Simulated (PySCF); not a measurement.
# C5H2F2: core binding energies at several levels of theory, part 2 of 4

PySCF 2.14.0. Atoms count from 0. The steps go on from the part before.

### Step 4. X-ray photoelectron lines: PBE0, X2C

What the job is given:

```
{"job": {"kind": "xps", "xc": "PBE0"}, "charge": 0, "multiplicity": 1}
C      2.179120     0.796702    -0.128272
C      1.113425     0.234691    -0.239691
C     -0.174367    -0.424699    -0.347662
F     -0.150053    -1.363813    -1.346791
C     -1.476287     0.288730    -0.086845
C     -1.093526    -0.616864     0.760823
F     -1.322398    -1.275248     1.855674
H      3.126764     1.294665    -0.034218
H     -2.150875     1.050176    -0.467613
```

With the program's defaults for keys left out, this is: delta-SCF UKS PBE0, pcX-2 on the ionised atom, pcseg-1 elsewhere, spin-free X2C.

Standard output:

```text
ground state, core basis on atom 0 (C), 139 functions
  cycle   1  E = -390.92028513  |g| = 6.18e-01
  cycle   2  E = -390.84922939  |g| = 8.87e-01
  cycle   3  E = -390.99036714  |g| = 1.45e-01
  cycle   4  E = -390.99405025  |g| = 7.88e-02
  cycle   5  E = -390.99548923  |g| = 1.91e-02
  cycle   6  E = -390.99557041  |g| = 4.77e-03
  cycle   7  E = -390.99557459  |g| = 1.96e-03
  cycle   8  E = -390.99557549  |g| = 4.31e-04
  E(ground) = -390.99535013 Eh
hole in C 1s of atom 0
  cycle   1  E = -379.75722800  |g| = 1.51e+00
  cycle   2  E = -378.65573722  |g| = 1.96e+00
  cycle   3  E = -380.20036410  |g| = 4.74e-01
  cycle   4  E = -380.30116300  |g| = 2.03e-01
  cycle   5  E = -380.31942533  |g| = 9.17e-02
  cycle   6  E = -380.32255490  |g| = 2.27e-02
  cycle   7  E = -380.32284393  |g| = 7.10e-03
  cycle   8  E = -380.32293221  |g| = 5.87e-03
  cycle   9  E = -380.32300198  |g| = 3.21e-03
  cycle  10  E = -380.32303424  |g| = 1.88e-03
  cycle  11  E = -380.32303725  |g| = 4.41e-04
  E(ion) = -380.32279781 Eh   <S^2> = 0.7990   hole on atom = 1.000   binding energy = 290.415 eV
ground state, core basis on atom 1 (C), 139 functions
  cycle   1  E = -390.99712309  |g| = 6.24e-02
  cycle   2  E = -390.99657919  |g| = 5.29e-02
  cycle   3  E = -390.99676477  |g| = 4.50e-02
  cycle   4  E = -390.99726574  |g| = 1.91e-03
  cycle   5  E = -390.99726731  |g| = 3.12e-04
  E(ground) = -390.99704719 Eh
hole in C 1s of atom 1
  cycle   1  E = -379.75466020  |g| = 1.52e+00
  cycle   2  E = -378.96515404  |g| = 1.89e+00
  cycle   3  E = -380.11178576  |g| = 6.74e-01
  cycle   4  E = -380.27487222  |g| = 2.55e-01
  cycle   5  E = -380.30761914  |g| = 5.79e-02
  cycle   6  E = -380.30953595  |g| = 1.60e-02
  cycle   7  E = -380.30973845  |g| = 9.11e-03
  cycle   8  E = -380.30985405  |g| = 5.16e-03
  cycle   9  E = -380.30996089  |g| = 3.72e-03
  cycle  10  E = -380.30999330  |g| = 1.78e-03
  cycle  11  E = -380.30999661  |g| = 5.47e-04
  cycle  12  E = -380.30999697  |g| = 2.11e-04
  E(ion) = -380.30978264 Eh   <S^2> = 0.8066   hole on atom = 1.000   binding energy = 290.815 eV
ground state, core basis on atom 2 (C), 139 functions
  cycle   1  E = -391.00003204  |g| = 6.38e-02
  cycle   2  E = -390.99996750  |g| = 3.46e-02
  cycle   3  E = -391.00009117  |g| = 2.40e-02
  cycle   4  E = -391.00019087  |g| = 4.11e-03
  cycle   5  E = -391.00019371  |g| = 7.71e-04
  cycle   6  E = -391.00019327  |g| = 2.43e-04
  E(ground) = -391.00013992 Eh
hole in C 1s of atom 2
  cycle   1  E = -379.63614999  |g| = 1.52e+00
  cycle   2  E = -378.61638063  |g| = 2.10e+00
  cycle   3  E = -380.06633036  |g| = 5.21e-01
  cycle   4  E = -380.11638689  |g| = 3.79e-01
  cycle   5  E = -380.18535123  |g| = 7.54e-02
  cycle   6  E = -380.18780641  |g| = 2.38e-02
  cycle   7  E = -380.18799904  |g| = 6.77e-03
  cycle   8  E = -380.18802304  |g| = 1.88e-03
  cycle   9  E = -380.18802861  |g| = 9.93e-04
  cycle  10  E = -380.18802981  |g| = 6.98e-04
  cycle  11  E = -380.18803026  |g| = 2.95e-04
  E(ion) = -380.18799012 Eh   <S^2> = 0.7664   hole on atom = 1.000   binding energy = 294.214 eV
ground state, core basis on atom 3 (F), 139 functions
  cycle   1  E = -391.04284442  |g| = 1.12e-01
  cycle   2  E = -391.04256107  |g| = 6.03e-02
  cycle   3  E = -391.04270710  |g| = 5.21e-02
  cycle   4  E = -391.04309203  |g| = 6.97e-03
  cycle   5  E = -391.04310382  |g| = 1.41e-03
  cycle   6  E = -391.04310329  |g| = 3.06e-04
  E(ground) = -391.04316645 Eh
hole in F 1s of atom 3
  cycle   1  E = -364.71809019  |g| = 2.60e+00
  cycle   2  E = -364.59823759  |g| = 2.15e+00
  cycle   3  E = -365.50171142  |g| = 5.40e-01
  cycle   4  E = -365.52138006  |g| = 4.72e-01
  cycle   5  E = -365.62469827  |g| = 1.07e-01
  cycle   6  E = -365.63025417  |g| = 2.31e-02
  cycle   7  E = -365.63050357  |g| = 4.98e-03
  cycle   8  E = -365.63051622  |g| = 1.73e-03
  cycle   9  E = -365.63051743  |g| = 7.00e-04
  cycle  10  E = -365.63051697  |g| = 2.25e-04
  E(ion) = -365.63064727 Eh   <S^2> = 0.7559   hole on atom = 1.000   binding energy = 691.510 eV
ground state, core basis on atom 4 (C), 139 functions
  cycle   1  E = -390.99505687  |g| = 8.45e-02
  cycle   2  E = -390.99426368  |g| = 9.28e-02
  cycle   3  E = -390.99562407  |g| = 1.98e-02
  cycle   4  E = -390.99567085  |g| = 1.01e-02
  cycle   5  E = -390.99569493  |g| = 1.04e-03
  cycle   6  E = -390.99569471  |g| = 3.92e-04
  E(ground) = -390.99547442 Eh
hole in C 1s of atom 4
  cycle   1  E = -379.72134869  |g| = 1.52e+00
  cycle   2  E = -378.69992496  |g| = 2.00e+00
  cycle   3  E = -380.17565485  |g| = 4.93e-01
  cycle   4  E = -380.23593506  |g| = 3.48e-01
  cycle   5  E = -380.28126688  |g| = 1.28e-01
  cycle   6  E = -380.28874665  |g| = 3.82e-02
  cycle   7  E = -380.28938628  |g| = 9.29e-03
  cycle   8  E = -380.28945102  |g| = 3.49e-03
  cycle   9  E = -380.28947710  |g| = 2.26e-03
  cycle  10  E = -380.28948643  |g| = 1.08e-03
  cycle  11  E = -380.28948896  |g| = 3.40e-04
  E(ion) = -380.28923342 Eh   <S^2> = 0.7787   hole on atom = 1.000   binding energy = 291.332 eV
ground state, core basis on atom 5 (C), 139 functions
  cycle   1  E = -391.00046316  |g| = 6.49e-02
  cycle   2  E = -391.00009092  |g| = 5.00e-02
  cycle   3  E = -391.00042102  |g| = 3.24e-02
  cycle   4  E = -391.00066653  |g| = 5.94e-03
  cycle   5  E = -391.00067165  |g| = 8.67e-04
  cycle   6  E = -391.00067224  |g| = 2.85e-04
  E(ground) = -391.00041559 Eh
hole in C 1s of atom 5
  cycle   1  E = -379.64989229  |g| = 1.52e+00
  cycle   2  E = -376.69132616  |g| = 2.79e+00
  cycle   3  E = -379.99963475  |g| = 6.14e-01
  cycle   4  E = -380.16132072  |g| = 3.53e-01
  cycle   5  E = -380.20184024  |g| = 1.45e-01
  cycle   6  E = -380.20883503  |g| = 6.89e-02
  cycle   7  E = -380.21118162  |g| = 1.63e-02
  cycle   8  E = -380.21131974  |g| = 9.35e-03
  cycle   9  E = -380.21139170  |g| = 4.27e-03
  cycle  10  E = -380.21143126  |g| = 2.67e-03
  cycle  11  E = -380.21145421  |g| = 1.63e-03
  cycle  12  E = -380.21145824  |g| = 5.59e-04
  cycle  13  E = -380.21145914  |g| = 2.84e-04
  E(ion) = -380.21122101 Eh   <S^2> = 0.7903   hole on atom = 1.000   binding energy = 293.589 eV
ground state, core basis on atom 6 (F), 139 functions
  cycle   1  E = -391.04335321  |g| = 1.13e-01
  cycle   2  E = -391.04305431  |g| = 6.17e-02
  cycle   3  E = -391.04323918  |g| = 5.14e-02
  cycle   4  E = -391.04361786  |g| = 4.30e-03
  cycle   5  E = -391.04362029  |g| = 1.03e-03
  cycle   6  E = -391.04362091  |g| = 2.95e-04
  E(ground) = -391.04363407 Eh
hole in F 1s of atom 6
  cycle   1  E = -364.64851475  |g| = 2.60e+00
  cycle   2  E = -363.75327046  |g| = 2.47e+00
  cycle   3  E = -365.06430159  |g| = 9.49e-01
  cycle   4  E = -365.44329933  |g| = 4.97e-01
  cycle   5  E = -365.55327148  |g| = 1.13e-01
  cycle   6  E = -365.55730704  |g| = 7.25e-02
  cycle   7  E = -365.55944086  |g| = 2.94e-02
  cycle   8  E = -365.55989575  |g| = 2.94e-03
  cycle   9  E = -365.55990162  |g| = 1.08e-03
  cycle  10  E = -365.55990202  |g| = 4.72e-04
  E(ion) = -365.55987145 Eh   <S^2> = 0.7568   hole on atom = 1.000   binding energy = 693.449 eV
```

It took 40 s on 1 thread of Arm Neoverse V1, shared host; peak memory 0.52 GiB.

The holes in one table. −ε is the ground-state orbital energy:

```tsv
hole	stands for	environment	ΔSCF (eV)	−ε (eV)	⟨S²⟩
C1s on C0	C0	terminal alkyne carbon	290.41	278.8	0.799
C1s on C1	C1	alkyne carbon	290.82	278.9	0.807
C1s on C2	C2	three-membered-ring carbon bearing a halogen	294.21	282.3	0.766
F1s on F3	F3	fluorine on an sp3 carbon	691.51	674.6	0.756
C1s on C4	C4	alkene CH	291.33	279.8	0.779
C1s on C5	C5	fully substituted alkene carbon bonded to F	293.59	281.9	0.790
F1s on F6	F6	vinylic fluorine	693.45	676.5	0.757
```

### Step 5. Core holes by ΔSCF: PBE, X2C

The job, as its differences from that of step 4:

```diff
@@ -1,2 +1,2 @@
-{"job": {"kind": "xps", "xc": "PBE0"}, "charge": 0, "multiplicity": 1}
+{"job": {"kind": "xps", "xc": "PBE"}, "charge": 0, "multiplicity": 1}
 C      2.179120     0.796702    -0.128272
```

Method: delta-SCF UKS PBE, pcX-2 on the ionised atom, pcseg-1 elsewhere, spin-free X2C.

Standard output:

```text
ground state, core basis on atom 0 (C), 139 functions
  cycle   1  E = -390.91620821  |g| = 6.48e-01
  cycle   2  E = -390.73470481  |g| = 1.15e+00
  cycle   3  E = -390.97926015  |g| = 2.97e-01
  cycle   4  E = -390.99836566  |g| = 1.28e-01
  cycle   5  E = -391.00194727  |g| = 4.37e-02
  cycle   6  E = -391.00233974  |g| = 1.72e-02
  cycle   7  E = -391.00240390  |g| = 5.43e-03
  cycle   8  E = -391.00241072  |g| = 1.49e-03
  cycle   9  E = -391.00241040  |g| = 2.05e-04
  E(ground) = -391.00213043 Eh
hole in C 1s of atom 0
  cycle   1  E = -379.78150114  |g| = 1.52e+00
  cycle   2  E = -376.29789820  |g| = 2.75e+00
  cycle   3  E = -380.00500772  |g| = 7.85e-01
  cycle   4  E = -380.10486585  |g| = 7.41e-01
  cycle   5  E = -380.28951761  |g| = 3.45e-01
  cycle   6  E = -380.34710371  |g| = 5.92e-02
  cycle   7  E = -380.34832375  |g| = 3.49e-02
  cycle   8  E = -380.34879657  |g| = 8.96e-03
  cycle   9  E = -380.34881565  |g| = 6.64e-03
  cycle  10  E = -380.34883738  |g| = 1.34e-03
  cycle  11  E = -380.34883981  |g| = 1.01e-03
  cycle  12  E = -380.34884043  |g| = 6.22e-04
  cycle  13  E = -380.34884139  |g| = 1.47e-04
  E(ion) = -380.34853868 Eh   <S^2> = 0.7797   hole on atom = 1.000   binding energy = 289.899 eV
ground state, core basis on atom 1 (C), 139 functions
  cycle   1  E = -391.00349976  |g| = 7.77e-02
  cycle   2  E = -391.00148727  |g| = 9.41e-02
  cycle   3  E = -391.00190562  |g| = 8.41e-02
  cycle   4  E = -391.00368980  |g| = 9.11e-03
  cycle   5  E = -391.00371660  |g| = 1.00e-03
  cycle   6  E = -391.00371761  |g| = 5.02e-04
  cycle   7  E = -391.00371575  |g| = 2.29e-04
  E(ground) = -391.00343857 Eh
hole in C 1s of atom 1
  cycle   1  E = -379.77823116  |g| = 1.53e+00
  cycle   2  E = -378.06256270  |g| = 2.40e+00
  cycle   3  E = -380.15540150  |g| = 6.44e-01
  cycle   4  E = -380.26852946  |g| = 3.99e-01
  cycle   5  E = -380.31121667  |g| = 1.97e-01
  cycle   6  E = -380.33224255  |g| = 7.20e-02
  cycle   7  E = -380.33456574  |g| = 2.26e-02
  cycle   8  E = -380.33480455  |g| = 8.06e-03
  cycle   9  E = -380.33483525  |g| = 3.42e-03
  cycle  10  E = -380.33484494  |g| = 2.28e-03
  cycle  11  E = -380.33484871  |g| = 1.48e-03
  cycle  12  E = -380.33485120  |g| = 2.78e-04
  E(ion) = -380.33457961 Eh   <S^2> = 0.7813   hole on atom = 1.000   binding energy = 290.314 eV
ground state, core basis on atom 2 (C), 139 functions
  cycle   1  E = -391.00560774  |g| = 7.92e-02
  cycle   2  E = -391.00512458  |g| = 6.19e-02
  cycle   3  E = -391.00545597  |g| = 4.60e-02
  cycle   4  E = -391.00581003  |g| = 8.65e-03
  cycle   5  E = -391.00582510  |g| = 1.09e-03
  cycle   6  E = -391.00582397  |g| = 5.39e-04
  cycle   7  E = -391.00582392  |g| = 1.58e-04
  E(ground) = -391.00573358 Eh
hole in C 1s of atom 2
  cycle   1  E = -379.66268651  |g| = 1.53e+00
  cycle   2  E = -377.19891253  |g| = 2.81e+00
  cycle   3  E = -379.92272963  |g| = 7.88e-01
  cycle   4  E = -379.97173944  |g| = 6.96e-01
  cycle   5  E = -380.19181063  |g| = 2.22e-01
  cycle   6  E = -380.21171008  |g| = 1.14e-01
  cycle   7  E = -380.21635212  |g| = 2.17e-02
  cycle   8  E = -380.21653478  |g| = 7.78e-03
  cycle   9  E = -380.21655551  |g| = 3.65e-03
  cycle  10  E = -380.21656216  |g| = 8.97e-04
  cycle  11  E = -380.21656189  |g| = 3.45e-04
  E(ion) = -380.21648655 Eh   <S^2> = 0.7626   hole on atom = 1.000   binding energy = 293.590 eV
ground state, core basis on atom 3 (F), 139 functions
  cycle   1  E = -391.04891423  |g| = 1.41e-01
  cycle   2  E = -391.04763338  |g| = 1.05e-01
  cycle   3  E = -391.04790745  |g| = 9.69e-02
  cycle   4  E = -391.04924027  |g| = 1.63e-02
  cycle   5  E = -391.04930532  |g| = 3.57e-03
  cycle   6  E = -391.04930846  |g| = 1.03e-03
  cycle   7  E = -391.04930823  |g| = 2.75e-04
  E(ground) = -391.04938458 Eh
hole in F 1s of atom 3
  cycle   1  E = -364.73130623  |g| = 2.62e+00
  cycle   2  E = -363.92835709  |g| = 2.61e+00
  cycle   3  E = -365.16804153  |g| = 9.88e-01
  cycle   4  E = -365.27100692  |g| = 8.51e-01
  cycle   5  E = -365.59965479  |g| = 3.00e-01
  cycle   6  E = -365.64454829  |g| = 7.47e-02
  cycle   7  E = -365.64704652  |g| = 2.90e-02
  cycle   8  E = -365.64749400  |g| = 6.39e-03
  cycle   9  E = -365.64750677  |g| = 2.65e-03
  cycle  10  E = -365.64751029  |g| = 9.53e-04
  cycle  11  E = -365.64750965  |g| = 3.51e-04
  E(ion) = -365.64767716 Eh   <S^2> = 0.7548   hole on atom = 1.000   binding energy = 691.216 eV
ground state, core basis on atom 4 (C), 139 functions
  cycle   1  E = -391.00124625  |g| = 8.88e-02
  cycle   2  E = -390.99960636  |g| = 1.09e-01
  cycle   3  E = -391.00133083  |g| = 4.47e-02
  cycle   4  E = -391.00154578  |g| = 2.75e-02
  cycle   5  E = -391.00172407  |g| = 3.58e-03
  cycle   6  E = -391.00172662  |g| = 1.39e-03
  cycle   7  E = -391.00172640  |g| = 2.96e-04
  E(ground) = -391.00144686 Eh
hole in C 1s of atom 4
  cycle   1  E = -379.74517259  |g| = 1.53e+00
  cycle   2  E = -376.53587556  |g| = 2.78e+00
  cycle   3  E = -379.86414585  |g| = 8.78e-01
  cycle   4  E = -380.09951579  |g| = 6.55e-01
  cycle   5  E = -380.21812511  |g| = 4.28e-01
  cycle   6  E = -380.29969843  |g| = 1.74e-01
  cycle   7  E = -380.31419159  |g| = 3.45e-02
  cycle   8  E = -380.31473954  |g| = 1.07e-02
  cycle   9  E = -380.31478226  |g| = 5.23e-03
  cycle  10  E = -380.31479268  |g| = 1.12e-03
  cycle  11  E = -380.31479300  |g| = 6.22e-04
  cycle  12  E = -380.31479265  |g| = 2.40e-04
  E(ion) = -380.31446909 Eh   <S^2> = 0.7702   hole on atom = 1.000   binding energy = 290.807 eV
ground state, core basis on atom 5 (C), 139 functions
  cycle   1  E = -391.00603510  |g| = 7.96e-02
  cycle   2  E = -391.00470327  |g| = 8.18e-02
  cycle   3  E = -391.00530204  |g| = 6.28e-02
  cycle   4  E = -391.00621285  |g| = 2.08e-02
  cycle   5  E = -391.00629527  |g| = 3.16e-03
  cycle   6  E = -391.00629757  |g| = 7.25e-04
  cycle   7  E = -391.00629779  |g| = 2.18e-04
  E(ground) = -391.00597970 Eh
hole in C 1s of atom 5
  cycle   1  E = -379.67665950  |g| = 1.53e+00
  cycle   2  E = -372.84827575  |g| = 3.42e+00
  cycle   3  E = -375.13849045  |g| = 3.27e+00
  cycle   4  E = -380.10802441  |g| = 4.86e-01
  cycle   5  E = -379.78986444  |g| = 1.03e+00
  cycle   6  E = -380.23434970  |g| = 9.23e-02
  cycle   7  E = -380.22611867  |g| = 1.54e-01
  cycle   8  E = -380.23798640  |g| = 4.25e-02
  cycle   9  E = -380.23878351  |g| = 1.33e-02
  cycle  10  E = -380.23886408  |g| = 3.28e-03
  cycle  11  E = -380.23886835  |g| = 1.83e-03
  cycle  12  E = -380.23887029  |g| = 6.47e-04
  cycle  13  E = -380.23887088  |g| = 2.48e-04
  E(ion) = -380.23856431 Eh   <S^2> = 0.7750   hole on atom = 1.000   binding energy = 292.996 eV
ground state, core basis on atom 6 (F), 139 functions
  cycle   1  E = -391.04892799  |g| = 1.42e-01
  cycle   2  E = -391.04744909  |g| = 1.11e-01
  cycle   3  E = -391.04771998  |g| = 1.01e-01
  cycle   4  E = -391.04921618  |g| = 2.19e-02
  cycle   5  E = -391.04933771  |g| = 1.50e-03
  cycle   6  E = -391.04933711  |g| = 9.51e-04
  cycle   7  E = -391.04933628  |g| = 3.93e-04
  E(ground) = -391.04936493 Eh
hole in F 1s of atom 6
  cycle   1  E = -364.66155858  |g| = 2.61e+00
  cycle   2  E = -362.63178868  |g| = 2.93e+00
  cycle   3  E = -364.36440744  |g| = 1.39e+00
  cycle   4  E = -365.32780288  |g| = 7.11e-01
  cycle   5  E = -365.47415276  |g| = 4.44e-01
  cycle   6  E = -365.54728163  |g| = 2.44e-01
  cycle   7  E = -365.57277277  |g| = 9.91e-02
  cycle   8  E = -365.57820807  |g| = 8.09e-03
  cycle   9  E = -365.57823519  |g| = 3.78e-03
  cycle  10  E = -365.57824007  |g| = 1.82e-03
  cycle  11  E = -365.57824168  |g| = 3.98e-04
  E(ion) = -365.57820274 Eh   <S^2> = 0.7557   hole on atom = 1.000   binding energy = 693.106 eV
```

Run time: 20 s. Hardware: 1 thread of Arm Neoverse V1, shared host; peak memory 0.52 GiB.

Binding energies by hole, beside the orbital energy of the ground state; the difference holds orbital relaxation and, for a density functional, its self-interaction error:

```tsv
hole	stands for	environment	ΔSCF (eV)	−ε (eV)	⟨S²⟩
C1s on C0	C0	terminal alkyne carbon	289.90	269.4	0.780
C1s on C1	C1	alkyne carbon	290.31	269.6	0.781
C1s on C2	C2	three-membered-ring carbon bearing a halogen	293.59	272.8	0.763
F1s on F3	F3	fluorine on an sp3 carbon	691.22	660.5	0.755
C1s on C4	C4	alkene CH	290.81	270.4	0.770
C1s on C5	C5	fully substituted alkene carbon bonded to F	293.00	272.4	0.775
F1s on F6	F6	vinylic fluorine	693.11	662.4	0.756
```

(Part 2 of 4 ends here.)
